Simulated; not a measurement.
Working through vertical spin-state energies of CH₈GeOSi, SMILES [CH3][GeH2][SiH2]O

Program: an electronic-structure code through its Python package.

Input file `ch8geosi.xyz`:
```text
12

C    -1.38860    0.93430    0.73250
Ge   -0.40970   -0.67020    0.65440
Si    1.50450   -0.29450   -0.55640
O     1.21440    0.24530   -2.12900
H    -1.68490    1.29160   -0.32950
H    -2.37220    0.82300    1.29080
H    -0.81160    1.77190    1.22190
H    -1.20140   -1.75340   -0.05090
H    -0.04650   -1.09700    2.13830
H     2.33730    0.73860    0.15730
H     2.30190   -1.54330   -0.59890
H     0.63370   -0.50140   -2.49660
```

Notebook, run cell by cell (the value of a cell's last expression is shown):

```python
import dft
```

```python
ch8geosi = dft.Crystal.molecule_from_extxyz("ch8geosi.xyz")
```

```python
setup = (
    ch8geosi.calculation()
    .basis(gaussian="cc-pVDZ")
    .functional("R2SCAN0")
)
found = {}
for unpaired in [0, 2]:
    summary = setup.spin("collinear", total=unpaired).run().report
    s = unpaired / 2
    found[unpaired] = summary["free_energy_ev"]
    print(f"2S+1 = {unpaired + 1}: E = {found[unpaired]:.5f} eV, <S^2> = {abs(summary['mean_field']['state']['spin_squared']):.3f} (pure state {s * (s + 1):.2f})")
lowest = min(found, key=found.get)
for unpaired, e in found.items():
    print(f"multiplicity {unpaired + 1}: {96.485332 * (e - found[lowest]):.1f} kJ/mol above the lowest")
```

    2S+1 = 1: E = -67606.41319 eV, <S^2> = 0.000 (pure state 0.00)
    2S+1 = 3: E = -67600.93540 eV, <S^2> = 2.009 (pure state 2.00)
    multiplicity 1: 0.0 kJ/mol above the lowest
    multiplicity 3: 528.5 kJ/mol above the lowest

In order: multiplicity 1 (+0.00 eV) and multiplicity 3 (+5.48 eV), all at the one geometry.

Reading the output:
- These settings explore the input space; basis and method may be short of convergence.
- The geometry is a force-field or estimated start, not a minimum of this method, and the basis set is short of its limit. All parts are taken at fixed geometry, without zero-point energy.
- Run time: 40 s on 1 thread of Intel(R) Xeon(R) Platinum 8375C CPU @ 2.90GHz (Ice Lake), on a shared host, peak memory 0.5 GiB.

(Lines on the test bed's own set-up are left out of the output.)
